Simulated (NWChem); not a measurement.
# A workflow on the pair C2H2S···CH3Cu

Wanted: the energy (singlet C3H5CuS, B3LYP-D3(0)/pcseg-1), then a single-point energy (singlet C2H2S, B3LYP-D3(0)/pcseg-1), then a single-point energy (singlet CH3Cu, B3LYP-D3(0)/pcseg-1), then a single-point energy (singlet C2H2S, B3LYP-D3(0)/pcseg-1), then a single-point energy (singlet CH3Cu, B3LYP-D3(0)/pcseg-1) of C3H5CuS and its partners. 

The calculation is run with NWChem 7.3.0.

### Step 1. The system as given

C3H5CuS: 10 atoms, total charge 0, spin state singlet. The two molecules were placed rigidly side by side, at 1 times their contact distance; the pair isn't optimised.

Bond lengths: C1–C2 1.204 Å, C2–S3 1.679 Å, C6–Cu7 1.901 Å, C1–H4 1.064 Å, S3–H5 1.346 Å, C6–H8 1.091 Å, C6–H9 1.091 Å, C6–H10 1.091 Å. Angles: C1–C2–S3 175.2°, C2–C1–H4 179.3°, C2–S3–H5 96.7°, Cu7–C6–H8 108.7°, Cu7–C6–H9 108.7°, Cu7–C6–H10 108.7°, H8–C6–H9 110.2°, H8–C6–H10 110.2°, H9–C6–H10 110.2°.

### Step 2. The energy at B3LYP-D3(0)/pcseg-1 (run 1)

Input file c3h5cus.nw:

```
start c3h5cus
title "C3H5CuS"
memory total 2200 mb
geometry noautosym nocenter noautoz
  C       -1.206780      -0.327280       0.010180
  C       -0.009280      -0.208980       0.034380
  S        1.668920      -0.182880       0.091680
  H       -2.266780      -0.418680      -0.013520
  H        1.813920       1.137820      -0.122720
  C        5.197380       1.084370       0.810590
  Cu       5.409870       2.485640      -0.455910
  H        5.896160       1.246500       1.633190
  H        5.407850       0.132890       0.319180
  H        4.170540       1.098680       1.180100
end
basis spherical bse
  * library pcseg-1
end
dft
  xc b3lyp
  disp vdw 3
  grid fine
  convergence energy 1e-08
  maxiter 100
  mulliken
  print low
end
task dft energy
```

Started as:

```bash
$ nwchem c3h5cus.nw > c3h5cus.out
```

What it wrote:

```text
[...]
 d= 0,ls=0.0,diis     1  -2155.5787293694 -2.43D+03  1.33D-01  2.27D+00     3.7
[...]
 d= 0,ls=0.5,diis    31  -2155.7943143321 -8.28D-09  1.13D-06  6.77D-09    86.1
         Total DFT energy =    -2155.794314336750
      One electron energy =    -3540.755015803723
           Coulomb energy =     1221.712564932467
    Exchange-Corr. energy =     -111.037032624699
 Nuclear repulsion energy =      274.291610172125
    Dispersion correction =       -0.006441012919
[...]
      Total Density - Mulliken Population Analysis
     ---------------------------------------------
    Atom       Charge   Shell Charges
 -----------   ------   -------------------------------------------------------
    1 C    6     6.23   1.99  0.73  0.72  2.07  0.69  0.02
    2 C    6     5.96   1.99  0.75  0.45  2.09  0.64  0.03
    3 S   16    15.99   2.00  1.99  1.24  0.62  5.98  3.24  0.82  0.10
    4 H    1     0.95   0.75  0.18  0.02
    5 H    1     0.87   0.72  0.13  0.02
    6 C    6     6.43   1.99  0.73  0.46  2.10  1.12  0.02
    7 Cu  29    28.83   2.00  2.00  1.99  0.52  0.41  6.00  5.98  0.12  8.30  1.52  0.00
    8 H    1     0.91   0.76  0.13  0.02
    9 H    1     0.91   0.76  0.13  0.02
   10 H    1     0.92   0.77  0.13  0.02
[...]
```

Wall time 89 s (1 thread of Intel Xeon Platinum 8488C (Sapphire Rapids), shared host); peak memory 0.13 GiB.

### Step 3. C2H2S: a single-point energy at B3LYP-D3(0)/pcseg-1 (run 2)

Input file calc.nw:

```
start calc
memory total 2200 mb
geometry units atomic noautosym nocenter noautoz
C  -2.28048369 -0.61846957  0.01923741
C  -0.01753666 -0.39491497  0.06496878
S   3.15380172 -0.34559311  0.17325009
H  -4.28359338 -0.79119053 -0.02554910
H   3.42781201  2.15016818 -0.23190719
end
basis spherical bse
* library pcseg-1
end
dft
xc b3lyp
disp vdw 3
grid fine
convergence energy 1e-08
iterations 100
mulliken
print low
end
task dft
```

Started as:

```bash
$ nwchem calc.nw > calc.out
```

What it wrote:

```text
[...]
 d= 0,ls=0.0,diis     1   -475.4687297549 -5.54D+02  1.51D-02  3.36D-01     0.8
[...]
 d= 0,ls=0.0,diis    10   -475.5127303386 -2.08D-10  5.64D-07  2.17D-09     5.3
         Total DFT energy =     -475.512730338607
      One electron energy =     -809.630504607594
           Coulomb energy =      292.347231781326
    Exchange-Corr. energy =      -37.227800356280
 Nuclear repulsion energy =       78.999381696059
    Dispersion correction =       -0.001038852118
[...]
      Total Density - Mulliken Population Analysis
     ---------------------------------------------
    Atom       Charge   Shell Charges
 -----------   ------   -------------------------------------------------------
    1 C    6     6.19   1.99  0.73  0.70  2.07  0.68  0.02
    2 C    6     5.98   1.99  0.75  0.46  2.09  0.65  0.03
    3 S   16    16.01   2.00  1.99  1.24  0.62  5.98  3.24  0.84  0.10
    4 H    1     0.94   0.75  0.17  0.02
    5 H    1     0.87   0.72  0.13  0.02
[...]
```

Run time: 6 s. Hardware: 1 thread of Intel Xeon Platinum 8488C (Sapphire Rapids), shared host; peak memory 0.12 GiB.

### Step 4. CH3Cu: a single-point energy at B3LYP-D3(0)/pcseg-1 (run 3)

Input file input.nw:

```
start input
title "CH3Cu B3LYP"
memory stack 880 mb heap 220 mb global 1100 mb

geometry units angstrom noautosym nocenter noautoz
  C        5.197380       1.084370       0.810590
  Cu       5.409870       2.485640      -0.455910
  H        5.896160       1.246500       1.633190
  H        5.407850       0.132890       0.319180
  H        4.170540       1.098680       1.180100
end

basis spherical bse
  * library pcseg-1
end

dft
  xc b3lyp
  disp vdw 3
  grid fine
  convergence energy 1e-08
  maxiter 100
  mulliken
  print low
end

task dft energy
```

Started as:

```bash
$ nwchem input.nw > input.out
```

What it wrote:

```text
[...]
 d= 0,ls=0.0,diis     1  -1680.1076155206 -1.76D+03  2.13D-01  1.93D+00     1.5
[...]
 d= 0,ls=0.5,diis    40  -1680.2788938585 -5.62D-09  2.13D-06  4.30D-09    38.9
         Total DFT energy =    -1680.278893861433
      One electron energy =    -2493.953467532580
           Coulomb energy =      810.842251982438
    Exchange-Corr. energy =      -73.807547146952
 Nuclear repulsion energy =       76.642740426685
    Dispersion correction =       -0.002871591023
[...]
      Total Density - Mulliken Population Analysis
     ---------------------------------------------
    Atom       Charge   Shell Charges
 -----------   ------   -------------------------------------------------------
    1 C    6     6.41   1.99  0.73  0.45  2.10  1.12  0.02
    2 Cu  29    28.84   2.00  2.00  1.99  0.52  0.41  6.00  5.98  0.12  8.30  1.52  0.00
    3 H    1     0.92   0.76  0.13  0.02
    4 H    1     0.92   0.76  0.13  0.02
    5 H    1     0.92   0.76  0.13  0.02
[...]
```

Wall time 41 s (1 thread of Intel Xeon Platinum 8488C (Sapphire Rapids), shared host); peak memory 0.12 GiB.

### Step 5. C2H2S among ghost functions: a single-point energy at B3LYP-D3(0)/pcseg-1 (with ghost functions) (run 4)

Input file c2h2s.nw:

```
start c2h2s
memory stack 880 mb heap 220 mb global 1100 mb

geometry units angstrom noautosym nocenter noautoz
 C    -1.206780   -0.327280    0.010180
 C    -0.009280   -0.208980    0.034380
 S     1.668920   -0.182880    0.091680
 H    -2.266780   -0.418680   -0.013520
 H     1.813920    1.137820   -0.122720
 bqC      5.197380     1.084370     0.810590
 bqCu     5.409870     2.485640    -0.455910
 bqH      5.896160     1.246500     1.633190
 bqH      5.407850     0.132890     0.319180
 bqH      4.170540     1.098680     1.180100
end

basis spherical bse
 C library pcseg-1
 S library pcseg-1
 H library pcseg-1
 bqC library C pcseg-1
 bqCu library Cu pcseg-1
 bqH library H pcseg-1
end

dft
 xc b3lyp
 mult 1
 disp vdw 3
 grid fine
 convergence energy 1e-08
 maxiter 100
 mulliken
 print low
end

task dft energy
```

Started as:

```bash
$ nwchem c2h2s.nw > c2h2s.out
```

What it wrote:

```text
[...]
 d= 0,ls=0.0,diis     1   -475.4688213890 -5.54D+02  7.39D-03  3.37D-01     2.8
[...]
 d= 0,ls=0.0,diis    10   -475.5128629596 -1.57D-10  2.66D-07  2.07D-09    24.9
         Total DFT energy =     -475.512862959646
      One electron energy =     -809.625589867365
           Coulomb energy =      292.341756159496
    Exchange-Corr. energy =      -37.227377697931
 Nuclear repulsion energy =       78.999387298033
    Dispersion correction =       -0.001038851879
[...]
      Total Density - Mulliken Population Analysis
     ---------------------------------------------
    Atom       Charge   Shell Charges
 -----------   ------   -------------------------------------------------------
    1 C    6     6.22   1.99  0.73  0.72  2.07  0.69  0.02
    2 C    6     5.96   1.99  0.75  0.45  2.09  0.64  0.03
    3 S   16    16.00   2.00  1.99  1.24  0.62  5.98  3.24  0.82  0.10
    4 H    1     0.95   0.75  0.18  0.02
    5 H    1     0.87   0.72  0.13  0.02
    6 X    0    -0.00   0.00  0.00 -0.00 -0.00 -0.00 -0.00
    7 X    0     0.00  -0.00 -0.00  0.00 -0.00  0.00 -0.00  0.00 -0.00 -0.00 -0.00 -0.00
    8 X    0    -0.00   0.00 -0.00  0.00
    9 X    0    -0.00  -0.00 -0.00 -0.00
   10 X    0     0.01  -0.00  0.01 -0.00
[...]
```

Run time: 26 s. Hardware: 1 thread of Intel Xeon Platinum 8488C (Sapphire Rapids), shared host; peak memory 0.13 GiB.

### Step 6. CH3Cu among ghost functions: a single-point energy at B3LYP-D3(0)/pcseg-1 (with ghost functions) (run 5)

Input file ch3cu.nw:

```
start ch3cu
memory total 2200 mb
geometry noautosym nocenter noautoz
C      5.197380     1.084370     0.810590
Cu     5.409870     2.485640    -0.455910
H      5.896160     1.246500     1.633190
H      5.407850     0.132890     0.319180
H      4.170540     1.098680     1.180100
bqC     -1.206780    -0.327280     0.010180
bqC     -0.009280    -0.208980     0.034380
bqS      1.668920    -0.182880     0.091680
bqH     -2.266780    -0.418680    -0.013520
bqH      1.813920     1.137820    -0.122720
end
basis spherical bse
C library pcseg-1
Cu library pcseg-1
H library pcseg-1
bqC library C pcseg-1
bqS library S pcseg-1
bqH library H pcseg-1
end
dft
xc b3lyp
disp vdw 3
grid fine
convergence energy 1e-08
iterations 100
mulliken
print low
end
task dft energy
```

Started as:

```bash
$ nwchem ch3cu.nw > ch3cu.out
```

What it wrote:

```text
[...]
 d= 0,ls=0.0,diis     1  -1680.1077701945 -1.76D+03  9.81D-02  1.93D+00     3.7
[...]
 d= 0,ls=0.5,diis    38  -1680.2791220040 -5.56D-09  1.10D-06  4.86D-09   103.3
         Total DFT energy =    -1680.279122006989
      One electron energy =    -2493.944103856035
           Coulomb energy =      810.832048587138
    Exchange-Corr. energy =      -73.806935573754
 Nuclear repulsion energy =       76.642740426685
    Dispersion correction =       -0.002871591023
[...]
      Total Density - Mulliken Population Analysis
     ---------------------------------------------
    Atom       Charge   Shell Charges
 -----------   ------   -------------------------------------------------------
    1 C    6     6.42   1.99  0.73  0.45  2.10  1.12  0.02
    2 Cu  29    28.84   2.00  2.00  1.99  0.52  0.41  6.00  5.98  0.12  8.30  1.52  0.00
    3 H    1     0.92   0.76  0.13  0.02
    4 H    1     0.92   0.76  0.13  0.02
    5 H    1     0.90   0.76  0.12  0.02
    6 X    0    -0.00  -0.00 -0.00 -0.00 -0.00 -0.00 -0.00
    7 X    0     0.00  -0.00 -0.00  0.00 -0.00  0.00 -0.00
    8 X    0     0.00  -0.00 -0.00  0.00 -0.00  0.00 -0.00  0.00 -0.00
    9 X    0    -0.00  -0.00 -0.00 -0.00
   10 X    0     0.00  -0.00  0.00 -0.00
[...]
```

It took 1.8 min on 1 thread of Intel Xeon Platinum 8488C (Sapphire Rapids), shared host; peak memory 0.13 GiB.

### Step 7. What came out

| quantity | value |
| --- | --- |
| run 1, B3LYP-D3(0)/pcseg-1: total energy | -2155.79431 Eh |
| run 1, B3LYP-D3(0)/pcseg-1: dispersion energy | -16.91 kJ/mol |
| C2H2S: total energy | -475.51273 Eh |
| C2H2S: dispersion energy | -2.73 kJ/mol |
| CH3Cu: total energy | -1680.27889 Eh |
| CH3Cu: dispersion energy | -7.54 kJ/mol |
| C2H2S among ghost functions: total energy | -475.51286 Eh |
| C2H2S among ghost functions: dispersion energy | -2.73 kJ/mol |
| CH3Cu among ghost functions: total energy | -1680.27912 Eh |
| CH3Cu among ghost functions: dispersion energy | -7.54 kJ/mol |
| interaction energy of the rigid parts C2H2S and CH3Cu (parts in their own basis; closest atoms 2.69 Å apart) | -0.073 eV |
| interaction energy of the rigid parts C2H2S and CH3Cu (parts in the whole basis, counterpoise; closest atoms 2.69 Å apart) | -0.063 eV |

What this shows: The interaction energy of the rigid parts C2H2S and CH3Cu (parts in their own basis; closest atoms 2.69 Å apart) is −0.07 eV (−7.1 kJ/mol): the parts attract. Without counterpoise this holds the superposition error of the basis. The interaction energy of the rigid parts C2H2S and CH3Cu (parts in the whole basis, counterpoise; closest atoms 2.69 Å apart) is −0.06 eV (−6.1 kJ/mol): the parts attract. The basis-set superposition error is 0.9 kJ/mol. Mulliken charges (run 1, B3LYP-D3(0)/pcseg-1) run from -0.43 on C6 to +0.17 on Cu7; they depend strongly on the basis.
